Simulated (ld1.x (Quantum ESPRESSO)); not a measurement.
# A TM potential for protactinium, from input to tests

Do these settings give a usable potential? It is generated, then checked for transferability, scattering, ghosts and hardness.

The numbers are computed with ld1.x (Quantum ESPRESSO) 7.5 (PBEsol, scalar-relativistic, spin-unpolarised reference atom).

### 1 Starting point

The settings as typed:

- element: protactinium (Pa, Z = 91)
- type: norm-conserving Troullier–Martins (Kleinman–Bylander form)
- frozen core: [Rn]
- valence charge: 5
- reference configuration: 5f1.5 6d1.5 7s2 7p0
- partial waves: 7p (bound, empty): rc 3.75 bohr; 6d (bound): rc 3.60 bohr; 5f (bound): rc 1.15 bohr; 7s (bound): rc 3.65 bohr
- local potential: the s channel
- core correction: not asked for

### 2 Generation

Pa.in

```
 &input
   title='Pa', zed=91., rel=1, dft='PBESOL', iswitch=3,
   config='[Rn] 5f1.5 6d1.5 7s2 7p0',
   nld=4, rlderiv=4.05, eminld=-2.0, emaxld=5.0, deld=0.02
 /
 &inputp
   pseudotype=2, tm=.true., lloc=0,
   nlcc=.false.,
   file_pseudopw='Pa.UPF', file_wfcaegen='ae.wfc', file_wfcncgen='nc.wfc', file_beta='beta', file_chi='chi'
 /
4
7P  2  1   0.00   0.00  3.75  3.75  0.0
6D  3  2   1.50   0.00  3.60  3.60  0.0
5F  4  3   1.50   0.00  1.15  1.15  0.0
7S  1  0   2.00   0.00  3.65  3.65  0.0
 &test
   configts(1)='5f1.5 6d1.5 7s2 7p0'
 /
```

The run is started by

```console
$ ld1.x < Pa.in > Pa.out
```

What the program wrote to Pa.out (without the banner and most projector matrices):

```text
     Program LD1 v.7.5
     --------------------------- All-electron run ----------------------------

     Pa
     scalar relativistic calculation

     atomic number is 91.00
     dft =PBESOL   lsd =0 sic =0 latt =0  beta=0.20 tr2=1.0E-14
     Exchange-correlation= PBESOL
                           (   1   4  10   8   0   0   0)
     mesh =1291 r(mesh) = 100.90107 a.u. xmin = -7.00 dx = 0.01250
     1 Ry =  13.60569312 eV, c = 137.03599908

     n l     nl                  e(Ry)          e(Ha)          e(eV)
     1 0     1S 1( 2.00)     -8306.8176     -4153.4088   -113020.0108
     2 0     2S 1( 2.00)     -1546.7905      -773.3952    -21045.1568
     2 1     2P 1( 6.00)     -1289.1738      -644.5869    -17540.1036
     3 0     3S 1( 2.00)      -389.1252      -194.5626     -5294.3180
     3 1     3P 1( 6.00)      -317.4515      -158.7257     -4319.1472
     4 0     4S 1( 2.00)       -98.4955       -49.2478     -1340.0996
     4 1     4P 1( 6.00)       -75.0837       -37.5419     -1021.5658
     3 2     3D 1(10.00)      -254.4015      -127.2007     -3461.3083
     5 0     5S 1( 2.00)       -21.8127       -10.9063      -296.7765
     5 1     5P 1( 6.00)       -14.6223        -7.3112      -198.9466
     4 2     4D 1(10.00)       -51.2281       -25.6141      -696.9938
     6 0     6S 1( 2.00)        -3.4574        -1.7287       -47.0401
     5 2     5D 1(10.00)        -6.9867        -3.4934       -95.0590
     4 3     4F 1(14.00)       -25.8059       -12.9030      -351.1077
     6 1     6P 1( 6.00)        -1.7195        -0.8598       -23.3950
     5 3     5F 1( 1.50)        -0.2731        -0.1365        -3.7154
     6 2     6D 1( 1.50)        -0.2025        -0.1013        -2.7553
     7 0     7S 1( 2.00)        -0.3215        -0.1607        -4.3741
     7 1     7P 1( 0.00)        -0.0869        -0.0434        -1.1817

     final scf error:  2.9E-15 reached in  38 iterations

     Etot =  -54398.412109 Ry,  -27199.206055 Ha, -740128.101538 eV

     Ekin =   63764.449789 Ry,   31882.224894 Ha,  867559.535982 eV
     Encl = -137528.966111 Ry,  -68764.483055 Ha,-1871176.908428 eV
     Eh   =   20277.933878 Ry,   10138.966939 Ha,  275895.345509 eV
     Exc  =    -911.829665 Ry,    -455.914832 Ha,  -12406.074601 eV

     normalization and overlap integrals

     s(1S/1S) =  1.000000  <r> =   0.0139  <r2> =    0.0003  r(max) =   0.0082
     s(2S/2S) =  1.000000  <r> =   0.0582  <r2> =    0.0040  r(max) =   0.0492
     s(2P/2P) =  1.000000  <r> =   0.0541  <r2> =    0.0036  r(max) =   0.0419
     s(3S/3S) =  1.000000  <r> =   0.1502  <r2> =    0.0259  r(max) =   0.1390
     s(3P/3P) =  1.000000  <r> =   0.1543  <r2> =    0.0276  r(max) =   0.1407
     s(4S/4S) =  1.000000  <r> =   0.3259  <r2> =    0.1198  r(max) =   0.3093
     s(4P/4P) =  1.000000  <r> =   0.3507  <r2> =    0.1396  r(max) =   0.3293
     s(3D/3D) =  1.000000  <r> =   0.1403  <r2> =    0.0230  r(max) =   0.1152
     s(5S/5S) =  1.000000  <r> =   0.6816  <r2> =    0.5190  r(max) =   0.6467
     s(5P/5P) =  1.000000  <r> =   0.7676  <r2> =    0.6611  r(max) =   0.7147
     s(4D/4D) =  1.000000  <r> =   0.3643  <r2> =    0.1527  r(max) =   0.3334
     s(6S/6S) =  1.000000  <r> =   1.5003  <r2> =    2.5131  r(max) =   1.3863
     s(5D/5D) =  1.000000  <r> =   0.9053  <r2> =    0.9307  r(max) =   0.8099
     s(4F/4F) =  1.000000  <r> =   0.3623  <r2> =    0.1539  r(max) =   0.2906
     s(6P/6P) =  1.000000  <r> =   1.8463  <r2> =    3.8361  r(max) =   1.6514
     s(5F/5F) =  1.000000  <r> =   1.5430  <r2> =    3.0039  r(max) =   1.1070
     s(6D/6D) =  1.000000  <r> =   3.1893  <r2> =   12.1016  r(max) =   2.4028
     s(7S/7S) =  1.000000  <r> =   4.0374  <r2> =   18.3922  r(max) =   3.4961
     s(7P/7P) =  1.000000  <r> =   5.9580  <r2> =   40.8194  r(max) =   4.8995

     ------------------------ End of All-electron run ------------------------

     --------------------- Generating NC pseudopotential ---------------------

      Generating local pot.: lloc=0, matching radius rcloc =   3.6500

      Wfc   7P  rcut= 3.722  Using Troullier-Martins method

      Wfc   6D  rcut= 3.630  Using Troullier-Martins method

      Wfc   5F  rcut= 1.149  Using Troullier-Martins method

     ------------------- End of pseudopotential generation -------------------

     [... the all-electron block is printed once more ...]


     Computing logarithmic derivative in   4.03663
     Message from routine run_pseudo:
     Warning: convergence not achieved
     Computing logarithmic derivative in   4.03663
     Computing the partial wave expansion
       no projector for channel:   0
     R is outside the sphere for l=    1 j= 0.00
     R is outside the sphere for l=    2 j= 0.00
     R is outside the sphere for l=    3 j= 0.00

     ---------------------- Testing the pseudopotential ----------------------

     Pa
     scalar relativistic calculation

     atomic number is 91.00   valence charge is  5.00
     dft =PBESOL   lsd =0 sic =0 latt =0  beta=0.20 tr2=1.0E-14
     mesh =1291 r(mesh) = 100.90107 xmin = -7.00 dx = 0.01250

     n l     nl             e AE (Ry)        e PS (Ry)    De AE-PS (Ry)
     4 3     5F   1( 1.50)       -0.27308       -0.27289       -0.00019
     3 2     6D   1( 1.50)       -0.20251       -0.20251        0.00000
     1 0     7S   1( 2.00)       -0.32149       -0.32149        0.00000
     2 1     7P   1( 0.00)       -0.08686       -0.08686       -0.00000

     eps = 5.8E-10  iter =201

     Etot =  -54398.412109 Ry,  -27199.206055 Ha, -740128.101538 eV
     Etotps =    -8.255912 Ry,      -4.127956 Ha,    -112.327406 eV

     Ekin =      17.760555 Ry,       8.880278 Ha,     241.644665 eV
     Encl =     -12.429393 Ry,      -6.214697 Ha,    -169.110512 eV
     Ehrt =       7.547254 Ry,       3.773627 Ha,     102.685629 eV
     Ecxc =      -2.152430 Ry,      -1.076215 Ha,     -29.285299 eV
     Epseu=     -18.981899 Ry,      -9.490949 Ha,    -258.261889 eV

     ---------------------- End of pseudopotential test ----------------------
```

It took 5.8 s on 1 thread of Neoverse-V2, shared host. This counts the later configuration tests of the new file too.

Partial waves on a coarse radial grid (AE all-electron, PS pseudo):

```tsv
r (bohr)	7s AE	7s PS
0.188	-0.0533	0.0097
0.375	0.0214	0.0200
0.562	0.1805	0.0318
0.750	0.0274	0.0462
0.938	-0.1726	0.0639
1.125	-0.2740	0.0861
1.312	-0.2671	0.1140
1.500	-0.1852	0.1488
1.688	-0.0652	0.1910
1.875	0.0647	0.2402
2.062	0.1881	0.2953
2.250	0.2967	0.3540
2.438	0.3862	0.4122
2.625	0.4558	0.4653
2.812	0.5073	0.5099
3.000	0.5432	0.5435
3.188	0.5652	0.5652
3.375	0.5757	0.5757
3.562	0.5767	0.5767
3.750	0.5701	0.5701
3.938	0.5573	0.5573
4.125	0.5400	0.5400
4.312	0.5190	0.5190
4.500	0.4954	0.4954
4.688	0.4700	0.4700
4.875	0.4437	0.4437
```

(Part 1 of 2 ends here.)
